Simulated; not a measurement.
# Cl2H2NNbS (SMILES [NH2][Nb](=[S])([Cl])[Cl]) at CCSDT(Q)/ANO-RCC-MB (sfX2C, accuracy low)

Aim: the energy change on altering one bond length of Cl2H2NNbS at CCSDT(Q)/ANO-RCC-MB (sfX2C, accuracy low), from 2 runs. 

Program for the calculation: unnamed code.

## (1) The system as given

Cl2H2NNbS has 7 atoms, charge 0, and is taken as a singlet. SMILES: `[NH2][Nb](=[S])([Cl])[Cl]`. Geometry: relaxed at PBE0-D4/def2-TZVP.

Bond lengths: N1–Nb2 1.931 Å, Nb2–S3 2.125 Å, Nb2–Cl4 2.286 Å, Nb2–Cl5 2.286 Å, N1–H6 1.013 Å, N1–H7 1.009 Å. Angles: N1–Nb2–S3 104.7°, N1–Nb2–Cl4 109.5°, N1–Nb2–Cl5 109.5°, S3–Nb2–Cl4 111.0°, S3–Nb2–Cl5 111.0°, Cl4–Nb2–Cl5 111.0°, Nb2–N1–H6 121.8°, Nb2–N1–H7 127.0°, H6–N1–H7 111.2°.

## (2) The energy at CCSDT(Q)/ANO-RCC-MB (sfX2C, accuracy low)

input.yaml reads:

```yaml
crystal:
  periodic: [false, false, false]
  atoms:
    - {symbol: "N", position_ang: [-0.646400, 0.542000, 0.883600]}
    - {symbol: Nb, position_ang: [0.387600, -0.331300, -0.493500]}
    - {symbol: S, position_ang: [1.662100, -1.667900, 0.556800]}
    - {symbol: Cl, position_ang: [-1.014700, -1.468900, -1.895500]}
    - {symbol: Cl, position_ang: [1.603500, 1.228400, -1.640300]}
    - {symbol: H, position_ang: [-1.345700, 1.241700, 0.664100]}
    - {symbol: H, position_ang: [-0.585300, 0.388000, 1.879100]}
basis:
  gaussian: {orbitals: ANO-RCC-MB.json, symmetry_tolerance_ang: 0.001}
correlation: {method: ccsdt_q}
accuracy: low
scf: {lower_state_search: full}
```

The basis set ANO-RCC-MB is read from a file made from the Basis Set Exchange's data (not shown).

Started as:

```console
$ dft run input.yaml --threads 1 --pin off --max-ram 2610MiB --events-out events.jsonl --progress --plain --runs-dir runs
```

The program printed (excerpt; [...] marks lines left out):

```text
Warning: RAYON_NUM_THREADS=1 ignored (pool sized by the plan → 1); use --threads N
Functional definition: HF
  name "HF"
[...]
1681 factors; integrals over basis functions are off by at most 4.7e-8 eV
[...]
mean field -141318.28837333 eV, -5193.3513087436 hartree, gradient 3.0e-6 eV, S^2 0.000000; 2 other end points of the search recorded, 0 dependent functions left out; unrestricted orbitals would lower it
30 core orbitals not correlated: weight in the atoms' cores, before any rotation towards them, 1.000 or more for the frozen orbitals, at most 0.000 for the correlated occupied ones
reference -141318.28837333 eV, -5193.3513087436 hartree; 20, 20 occupied and 11, 11 virtual orbitals, 1681 factors
second order -8.09593837 eV of doubles, -0.00000000 eV of singles
cycle   1  -6.91560599 eV  change     1.2e0 eV  update   2.8e-1
[...]
cycle  16  -8.43842404 eV  change   -5.7e-7 eV  update   1.6e-6
perturbative correction 0.02875007 eV, 0.0010565457 hartree
Total energy: -141326.69804729 eV, -5193.6603585614 hartree
Relativity: scalar
```

Run time: 37 s. Hardware: 1 thread of Arm Neoverse V2, shared host; peak memory 0.42 GiB.

## (3) The distorted shape at the same level

input.yaml reads:

```yaml
crystal:
  periodic: [false, false, false]
  atoms:
    - {symbol: "N", position_ang: [-2.470231, -1.797526, 2.603782]}
    - {symbol: Nb, position_ang: [-1.436231, -2.670826, 1.226682]}
    - {symbol: S, position_ang: [-0.161731, -4.007426, 2.276982]}
    - {symbol: Cl, position_ang: [-2.838531, -3.808426, -0.175318]}
    - {symbol: Cl, position_ang: [1.603500, 1.228400, -1.640300]}
    - {symbol: H, position_ang: [-3.169531, -1.097826, 2.384282]}
    - {symbol: H, position_ang: [-2.409131, -1.951526, 3.599282]}
basis:
  gaussian: {orbitals: ANO-RCC-MB.json, symmetry_tolerance_ang: 0.001}
correlation: {method: ccsdt_q}
accuracy: low
scf: {lower_state_search: full}
```

The basis set ANO-RCC-MB is read from a file made from the Basis Set Exchange's data (not shown).

Started as:

```console
$ dft run input.yaml --threads 1 --pin off --max-ram 2610MiB --events-out events.jsonl --progress --plain --runs-dir runs
```

The program printed (excerpt; [...] marks lines left out):

```text
Warning: RAYON_NUM_THREADS=1 ignored (pool sized by the plan → 1); use --threads N
[... 2 set-up lines as earlier in the session ...]
[...]
1622 factors; integrals over basis functions are off by at most 4.7e-8 eV
[...]
mean field -141312.48562656 eV, -5193.1380617329 hartree, gradient 6.1e-6 eV, S^2 0.000000; 8 other end points of the search recorded, 0 dependent functions left out; unrestricted orbitals would lower it
[...]
unrestricted determinant -141316.15213664 eV, -5193.2728034932 hartree, S^2 1.3237
30 core orbitals not correlated: weight in the atoms' cores, before any rotation towards them, 1.000 or more for the frozen orbitals, at most 0.000 for the correlated occupied ones
reference -141312.48562656 eV, -5193.1380617329 hartree; 20, 20 occupied and 11, 11 virtual orbitals, 1622 factors
second order -10.12614520 eV of doubles, -0.00000000 eV of singles
cycle   1  -7.82036924 eV  change    -1.1e0 eV  update   2.0e-1
[...]
cycle 183  -10.93879396 eV  change   -1.3e-7 eV  update   1.5e-6
perturbative correction 0.74196217 eV, 0.0272666070 hartree
WARN: the results are in doubt because among natural orbitals full CI differs from the method by -0.493 eV
Total energy: -141322.68245834 eV, -5193.5127883893 hartree
Relativity: scalar
In doubt: among natural orbitals full CI differs from the method by -0.493 eV
```

Wall time 6.6 min (1 thread of Arm Neoverse V2, shared host); peak memory 0.56 GiB.

## (4) Results

Level: CCSDT(Q)/ANO-RCC-MB (sfX2C, accuracy low), 30 core orbitals frozen.

| quantity | value |
| --- | --- |
| first shape: total energy | -5193.66036 Eh |
| first shape: correlation energy (30 core orbitals frozen) | -309.0 mEh |
| first shape: T1 diagnostic | 0.018 |
| distorted shape: total energy | -5193.51279 Eh |
| distorted shape: correlation energy (30 core orbitals frozen) | -374.7 mEh |
| distorted shape: T1 diagnostic | 0.114 |
| energy change with the Nb2–Cl5 bond stretched from 2.286 to 5.715 Å | 4.016 eV |

In words: One bond (distorted shape) is far stretched, which a spin-restricted single reference describes badly; a broken-symmetry solution may lie lower. With the Nb2–Cl5 bond stretched from 2.286 to 5.715 Å the energy rises by 4.02 eV (387 kJ/mol). The first shape isn't relaxed at this level, so the change isn't measured from a minimum. A restricted reference can't describe the breaking bond well at this length. The restricted solution (first shape) is unstable to spin breaking: an unrestricted one lies lower. The accuracy setting (first shape) is loose, so the last digits carry no meaning. The T1 diagnostic (distorted shape) of 0.114 is above the customary mark of 0.02, so a single reference may not serve. The restricted solution (distorted shape) is unstable to spin breaking: an unrestricted one lies lower.
